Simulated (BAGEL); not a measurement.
# HF/cc-pVDZ (density fitting with qzvpp-jkfit) run of CH3ClGe (SMILES [CH3][Ge][Cl])

What is the vertical ionisation energy of CH3ClGe at HF/cc-pVDZ (density fitting with qzvpp-jkfit)? 

The results are computed with BAGEL 1.2.2.

**1. The molecule**

CH3ClGe: 6 atoms, total charge 0, spin state singlet. As SMILES, `[CH3][Ge][Cl]`. Geometry: relaxed at PBE0-D4/def2-TZVP.

Bond lengths: C1–Ge2 1.984 Å, Ge2–Cl3 2.199 Å, C1–H4 1.092 Å, C1–H5 1.094 Å, C1–H6 1.094 Å. Angles: C1–Ge2–Cl3 96.1°, Ge2–C1–H4 111.6°, Ge2–C1–H5 109.4°, Ge2–C1–H6 109.6°, H4–C1–H5 109.5°, H4–C1–H6 109.5°, H5–C1–H6 107.2°.

**2. A single-point energy at HF/cc-pVDZ (density fitting with qzvpp-jkfit)**

The input, hf.json:

```json
{ "bagel" : [

{
  "title" : "molecule",
  "basis" : "cc-pvdz.json",
  "df_basis" : "qzvpp-jkfit",
  "angstrom" : true,
  "geometry" : [
    { "atom" : "C", "xyz" : [      -0.360100,       0.453000,      -0.235800 ] },
    { "atom" : "Ge", "xyz" : [       1.405300,       0.063600,       0.581100 ] },
    { "atom" : "Cl", "xyz" : [       1.099300,      -2.105300,       0.776300 ] },
    { "atom" : "H", "xyz" : [      -0.475600,       1.516600,      -0.454300 ] },
    { "atom" : "H", "xyz" : [      -1.154600,       0.132300,       0.445100 ] },
    { "atom" : "H", "xyz" : [      -0.472200,      -0.124300,      -1.158500 ] }
  ]
},

{
  "title" : "hf"
},

{
  "title" : "print",
  "file" : "orbitals.molden",
  "orbitals" : true
}

]}
```

The basis set cc-pVDZ is read from a file made from the Basis Set Exchange's data (not shown).

Command:

```console
$ BAGEL_NUM_THREADS=1 BAGEL hf.json > hf.out
```

Log:

```text
* using 1 threads per process

  ===============================================================
  ===============================================================

  *** Geometry ***

  { "atom" : "C", "xyz" : [     -0.680490,      0.856046,     -0.445597 ] },
  { "atom" : "Ge", "xyz" : [      2.655632,      0.120187,      1.098120 ] },
  { "atom" : "Cl", "xyz" : [      2.077376,     -3.978440,      1.466994 ] },
  { "atom" : "H", "xyz" : [     -0.898754,      2.865959,     -0.858503 ] },
  { "atom" : "H", "xyz" : [     -2.181878,      0.250011,      0.841117 ] },
  { "atom" : "H", "xyz" : [     -0.892329,     -0.234893,     -2.189248 ] },

  Number of auxiliary basis functions:      523

  Since a DF basis is specified, we compute 2- and 3-index integrals:
    o Being stored without compression. Storage requirement is 0.023 GB

  Number of basis functions:       74
  Number of electrons      :       58

    * METHOD: MOLECULE                             0.26

  *** RHF ***

  === Nuclear Repulsion ===
   236.6079907662

      * DIIS with orbital gradients will be used.

  === RHF iteration (cc-pvdz.json) ===
      0      -2574.33869537          0.01454722           0.09
      1      -2574.45551761          0.00750622           0.09
      2      -2574.48276874          0.00129061           0.09
      3      -2574.48453351          0.00023982           0.07
      4      -2574.48459948          0.00008846           0.06
      5      -2574.48461066          0.00003050           0.07
      6      -2574.48461159          0.00000603           0.09
      7      -2574.48461164          0.00000204           0.09
      8      -2574.48461165          0.00000078           0.09
      9      -2574.48461165          0.00000023           0.09
     10      -2574.48461165          0.00000006           0.09
     11      -2574.48461165          0.00000002           0.09
     12      -2574.48461165          0.00000001           0.09
    * SCF iteration converged.

    * Permanent dipole moment:
           (    0.243962,    -0.985261,     0.253097) a.u.

    * METHOD: HF                                   1.35

    * METHOD: PRINT                                0.01

  ===============================================================
```

It took 1.8 s on 1 thread of Arm Neoverse V2, shared host; peak memory 0.12 GiB.

**3. The doublet cation**

The input, calc.json:

```json
{ "bagel" : [

{
  "title" : "molecule",
  "basis" : "cc-pvdz.json",
  "df_basis" : "qzvpp-jkfit",
  "angstrom" : "true",
  "geometry" : [
    { "atom" : "C", "xyz" : [   -0.360100,    0.453000,   -0.235800 ] },
    { "atom" : "Ge", "xyz" : [    1.405300,    0.063600,    0.581100 ] },
    { "atom" : "Cl", "xyz" : [    1.099300,   -2.105300,    0.776300 ] },
    { "atom" : "H", "xyz" : [   -0.475600,    1.516600,   -0.454300 ] },
    { "atom" : "H", "xyz" : [   -1.154600,    0.132300,    0.445100 ] },
    { "atom" : "H", "xyz" : [   -0.472200,   -0.124300,   -1.158500 ] }
  ]
},
{ "title" : "uhf", "charge" : 1, "nopen" : 1 },
{ "title" : "print", "file" : "orbitals.molden", "orbitals" : "true" }

]}
```

The basis set cc-pVDZ is read from a file made from the Basis Set Exchange's data (not shown).

Command:

```console
$ BAGEL_NUM_THREADS=1 BAGEL calc.json > calc.out
```

Log:

```text
* using 1 threads per process

  ===============================================================
  ===============================================================

  *** Geometry ***

  { "atom" : "C", "xyz" : [     -0.680490,      0.856046,     -0.445597 ] },
  { "atom" : "Ge", "xyz" : [      2.655632,      0.120187,      1.098120 ] },
  { "atom" : "Cl", "xyz" : [      2.077376,     -3.978440,      1.466994 ] },
  { "atom" : "H", "xyz" : [     -0.898754,      2.865959,     -0.858503 ] },
  { "atom" : "H", "xyz" : [     -2.181878,      0.250011,      0.841117 ] },
  { "atom" : "H", "xyz" : [     -0.892329,     -0.234893,     -2.189248 ] },

  Number of auxiliary basis functions:      523

  Since a DF basis is specified, we compute 2- and 3-index integrals:
    o Being stored without compression. Storage requirement is 0.023 GB

  Number of basis functions:       74
  Number of electrons      :       58

    * METHOD: MOLECULE                             0.27

  *** Open-shell HF ***

  === Nuclear Repulsion ===
   236.6079907662

      * DIIS with orbital gradients will be used.

  === UHF iteration (cc-pvdz.json) ===
      0      -2574.01324586          0.02737242           0.16
      1      -2574.14274570          0.01510447           0.19
      2      -2574.17162795          0.00662614           0.18
      3      -2574.17977183          0.00114299           0.18
      4      -2574.18050119          0.00024279           0.18
      5      -2574.18055758          0.00012269           0.16
      6      -2574.18058340          0.00007853           0.15
      7      -2574.18059363          0.00005161           0.18
      8      -2574.18060146          0.00002847           0.18
      9      -2574.18060375          0.00001117           0.18
     10      -2574.18060399          0.00000576           0.18
     11      -2574.18060405          0.00000241           0.13
     12      -2574.18060406          0.00000085           0.13
     13      -2574.18060406          0.00000041           0.18
     14      -2574.18060406          0.00000018           0.18
     15      -2574.18060406          0.00000013           0.18
     16      -2574.18060406          0.00000007           0.19
     17      -2574.18060406          0.00000004           0.18
     18      -2574.18060406          0.00000002           0.15
     19      -2574.18060406          0.00000001           0.15
    * SCF iteration converged.

    * S^2 (UHF) is 0.7803

    * Permanent dipole moment:
           (    0.199084,    -1.709243,     0.342045) a.u.

    * METHOD: UHF                                  3.62

    * METHOD: PRINT                                0.01

  ===============================================================
```

Run time: 4.2 s. Hardware: 1 thread of Arm Neoverse V2, shared host; peak memory 0.12 GiB.

**4. Results**

At HF/cc-pVDZ (density fitting with qzvpp-jkfit):

```
                                          quantity           value
                     singlet CH3ClGe: total energy  -2574.48461 Eh
                    singlet CH3ClGe: dipole moment          2.66 D
                      singlet CH3ClGe: HOMO energy        -9.21 eV
                      singlet CH3ClGe: LUMO energy         0.46 eV
                    singlet CH3ClGe: HOMO–LUMO gap         9.67 eV
                      doublet cation: total energy  -2574.18060 Eh
                              doublet cation: ⟨S²⟩           0.780
vertical ionisation energy (to the doublet cation)        8.272 eV
```

Removing an electron at fixed nuclei costs 8.27 eV (191 kcal/mol). The negative HOMO energy of the first species, 9.21 eV, lies 0.94 eV above that difference.
